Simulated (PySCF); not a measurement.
# C₂H₄Se: NMR shieldings, spin-spin couplings, relativistic core levels, part 2 of 2

PySCF 2.14.0. Atoms count from 0.

## Step 7: NMR shieldings: PBE0/pcJ-1 Se:dyall-v2z, non-relativistic

The job: settings as JSON, then the geometry in Å.

```
{"job": {"kind": "hnmr", "xc": "PBE0", "basis": {"default": "pcJ-1", "Se": "dyall-v2z"}, "rel": "nr"}, "charge": 0, "multiplicity": 1}
C     -0.561710    -0.176100    -0.213775
C      0.885506     0.112980    -0.071741
Se     2.205885    -0.990698    -0.405985
H     -1.078202     0.000854     0.746579
H     -0.747121    -1.205680    -0.546736
H     -1.015588     0.529237    -0.932975
H      1.128790     1.128614     0.277522
```

Method: PBE0/pcJ-1 Se:dyall-v2z GIAO NMR shielding, non-relativistic, Gaussian nuclei, gas phase.

What it wrote:

```text
non-relativistic SCF
coarse grid: 27584 points
cycle   1  E = -2479.7341258433  dE = -1.801e+01  |g| = 2.021e+00  |ddm| = 2.296e+00
cycle   2  E = -2479.7337228190  dE =  4.030e-04  |g| = 8.074e-01  |ddm| = 5.638e-01
cycle   3  E = -2479.7383368163  dE = -4.614e-03  |g| = 4.251e-01  |ddm| = 5.985e-01
cycle   4  E = -2479.7539174321  dE = -1.558e-02  |g| = 2.759e-01  |ddm| = 5.401e-01
cycle   5  E = -2479.7733612228  dE = -1.944e-02  |g| = 1.819e-02  |ddm| = 2.441e-01
cycle   6  E = -2479.7734041275  dE = -4.290e-05  |g| = 6.598e-03  |ddm| = 2.335e-02
cycle   7  E = -2479.7734165116  dE = -1.238e-05  |g| = 5.607e-04  |ddm| = 8.384e-03
cycle   8  E = -2479.7734165673  dE = -5.570e-08  |g| = 1.846e-04  |ddm| = 5.242e-04
final grid: 56984 points
cycle   9  E = -2479.7734190717  dE = -5.637e-09  |g| = 2.404e-04  |ddm| = 5.268e-04
cycle  10  E = -2479.7734190425  dE =  2.911e-08  |g| = 3.901e-04  |ddm| = 5.201e-04
cycle  11  E = -2479.7734190836  dE = -4.105e-08  |g| = 1.088e-04  |ddm| = 4.192e-04
cycle  12  E = -2479.7734190862  dE = -2.635e-09  |g| = 3.900e-06  |ddm| = 8.559e-05
converged SCF energy = -2479.7734190862
check of the scalar solution
cycle   1  E = -2479.7734190862  dE = -2.480e+03  |FDS-SDF| = 3.900e-06
cycle   2  E = -2479.7734190862  dE =  9.095e-12  |FDS-SDF| = 2.997e-06
converged, E = -2479.7734190862

Field gradients (au) and densities at the nuclei (bohr^-3)
atom        Vxx        Vyy        Vzz        centre      nuclear mean
  0 C      0.0078     0.0640    -0.0718        125.169        125.166
  1 C     -0.2065    -0.2995     0.5060        125.447        125.444
  2 Se     2.3884     3.8968    -6.2852      26786.817      26766.442
  3 H     -0.1330    -0.1447     0.2777          0.464          0.464
  4 H     -0.1367    -0.1457     0.2824          0.471          0.471
  5 H     -0.1330    -0.1446     0.2776          0.463          0.463
  6 H     -0.1371    -0.1410     0.2781          0.470          0.470

Core orbital energies (eV)
atom   shell        mean    spread
  2 Se 1s       -12359.239   0.000
  2 Se 2s        -1582.648   0.000
  2 Se 3s         -214.111   0.000
  2 Se 4s          -19.421   0.000
  2 Se 2p        -1419.589   0.102
  2 Se 3p         -157.577   0.330
  2 Se 3d          -57.583   0.374

Shielding tensors (ppm)
atom      isotropic    diamagn.    paramagn.     s11        s22        s33       span
  0 C       138.73      249.23     -110.49     105.15     133.71     177.34      72.18
  1 C      -109.31      253.13     -362.43    -323.92    -158.14     154.14     478.06
  2 Se     -851.11     2999.85    -3850.96   -4062.24    -405.32    1914.23    5976.46
  3 H        28.12       29.01       -0.89      25.78      26.70      31.89       6.11
  4 H        28.07       29.29       -1.22      25.47      28.50      30.24       4.77
  5 H        28.16       28.85       -0.68      25.86      26.65      31.98       6.13
  6 H        19.17       28.71       -9.54      11.86      19.52      26.13      14.27
```

It took 19 s on 1 thread of Arm Neoverse V1, shared host; peak memory 0.87 GiB.

## Step 8: Spin-spin couplings: PBE0/pcJ-1 Se:dyall-v2z, non-relativistic

The job, as its differences from that of step 7:

```diff
@@ -1,2 +1,2 @@
-{"job": {"kind": "hnmr", "xc": "PBE0", "basis": {"default": "pcJ-1", "Se": "dyall-v2z"}, "rel": "nr"}, "charge": 0, "multiplicity": 1}
+{"job": {"kind": "hj", "xc": "PBE0", "basis": {"default": "pcJ-1", "Se": "dyall-v2z"}, "rel": "nr", "atoms": [2]}, "charge": 0, "multiplicity": 1}
 C     -0.561710    -0.176100    -0.213775
```

Level: PBE0/pcJ-1 Se:dyall-v2z indirect spin-spin coupling, non-relativistic, Gaussian nuclei, gas phase.

What it wrote:

```text
non-relativistic SCF
coarse grid: 27584 points
cycle   1  E = -2479.7341258433  dE = -1.801e+01  |g| = 2.021e+00  |ddm| = 2.296e+00
cycle   2  E = -2479.7337228190  dE =  4.030e-04  |g| = 8.074e-01  |ddm| = 5.638e-01
cycle   3  E = -2479.7383368163  dE = -4.614e-03  |g| = 4.251e-01  |ddm| = 5.985e-01
cycle   4  E = -2479.7539174321  dE = -1.558e-02  |g| = 2.759e-01  |ddm| = 5.401e-01
cycle   5  E = -2479.7733612228  dE = -1.944e-02  |g| = 1.819e-02  |ddm| = 2.441e-01
cycle   6  E = -2479.7734041275  dE = -4.290e-05  |g| = 6.598e-03  |ddm| = 2.335e-02
cycle   7  E = -2479.7734165116  dE = -1.238e-05  |g| = 5.607e-04  |ddm| = 8.384e-03
cycle   8  E = -2479.7734165673  dE = -5.570e-08  |g| = 1.846e-04  |ddm| = 5.242e-04
final grid: 56984 points
cycle   9  E = -2479.7734190717  dE = -5.637e-09  |g| = 2.404e-04  |ddm| = 5.268e-04
cycle  10  E = -2479.7734190425  dE =  2.911e-08  |g| = 3.901e-04  |ddm| = 5.201e-04
cycle  11  E = -2479.7734190836  dE = -4.105e-08  |g| = 1.088e-04  |ddm| = 4.192e-04
cycle  12  E = -2479.7734190862  dE = -2.635e-09  |g| = 3.900e-06  |ddm| = 8.559e-05
converged SCF energy = -2479.7734190862
two-component SCF
cycle   1  E = -2479.7734190862  dE = -2.480e+03  |FDS-SDF| = 3.900e-06
cycle   2  E = -2479.7734190862  dE = -2.001e-11  |FDS-SDF| = 2.997e-06
converged, E = -2479.7734190862

Indirect spin-spin couplings
  i        j     bonds      J/Hz   K/1e19 T2/J   anisotropy/Hz
  2  77Se   0  13C    2      -10.24      -17.70        58.5
  2  77Se   1  13C    1     -219.66     -379.53      -374.3
  2  77Se   3   1H    3       -2.40       -1.04       141.0
  2  77Se   4   1H    3        1.08        0.47       -18.8
  2  77Se   5   1H    3       -2.76       -1.20       147.4
  2  77Se   6   1H    2        4.40        1.91        51.3
```

Run time: 37 s. Hardware: 1 thread of Arm Neoverse V1, shared host; peak memory 0.66 GiB.

## Step 9: Shieldings side by side

```csv
run,Se2,C1,C0,H6,H5,H3,H4,time
"step 3, PBE0/pcJ-1 Se:dyall-v2z, spin–orbit",-607.0,-88.5,126.5,12.0,33.0,32.7,27.8,82 s
"step 6, PBE0/pcJ-1 Se:dyall-v2z, spin-free",-996.2,-111.2,138.7,19.1,28.2,28.1,28.1,23 s
"step 7, PBE0/pcJ-1 Se:dyall-v2z, non-relativistic",-851.1,-109.3,138.7,19.2,28.2,28.1,28.1,19 s
```

## Step 10: Outcome

This closing draws on all 2 parts.

```
                                                                     quantity                                      value
                                                                  point group                                         Cs
                                         rotational constants (main isotopes)                      46.86, 3.92, 3.70 GHz
energy from spin-orbit coupling (step 3, PBE0/pcJ-1 Se:dyall-v2z, spin–orbit)                                 -0.0645 Eh
                     shieldings (step 3, PBE0/pcJ-1 Se:dyall-v2z, spin–orbit)         C0 126.5, C1 -88.5, Se2 -607.0 ppm
                                        surface potential, least and greatest                         -1.02 V and 1.09 V
energy from spin-orbit coupling (step 4, PBE0/pcJ-1 Se:dyall-v2z, spin–orbit)                                 -0.0645 Eh
       largest reduced coupling (step 4, PBE0/pcJ-1 Se:dyall-v2z, spin–orbit)  Se2–C1: J = -247.7 Hz, K = -428·10¹⁹ T²/J
       Se2 3d5/2 binding energy (step 5, PBE0/pcJ-1 Se:dyall-v2z, spin–orbit)                     61.0 eV, 3d3/2 61.9 eV
energy from spin-orbit coupling (step 5, PBE0/pcJ-1 Se:dyall-v2z, spin–orbit)                                 -0.0645 Eh
                      shieldings (step 6, PBE0/pcJ-1 Se:dyall-v2z, spin-free)        C0 138.7, C1 -111.2, Se2 -996.2 ppm
               shieldings (step 7, PBE0/pcJ-1 Se:dyall-v2z, non-relativistic)        C0 138.7, C1 -109.3, Se2 -851.1 ppm
 largest reduced coupling (step 8, PBE0/pcJ-1 Se:dyall-v2z, non-relativistic)  Se2–C1: J = -219.7 Hz, K = -380·10¹⁹ T²/J
```

What this shows: Over 4 steps the energy fell by 0.048 eV; of the close pairs, C0–C1 changed most, 1.456 to 1.483 Å. In step 3, Se2 has the widest tensor, 5793 ppm. At PBE0/dyall-v2z+pcJ-1, counted by nearest atom on the grid, the HOMO lies on Se2 86 %, the LUMO on Se2 44 %; C1 40 %. Se2 moves most between the runs, by 389 ppm; the labels say what changes from run to run.
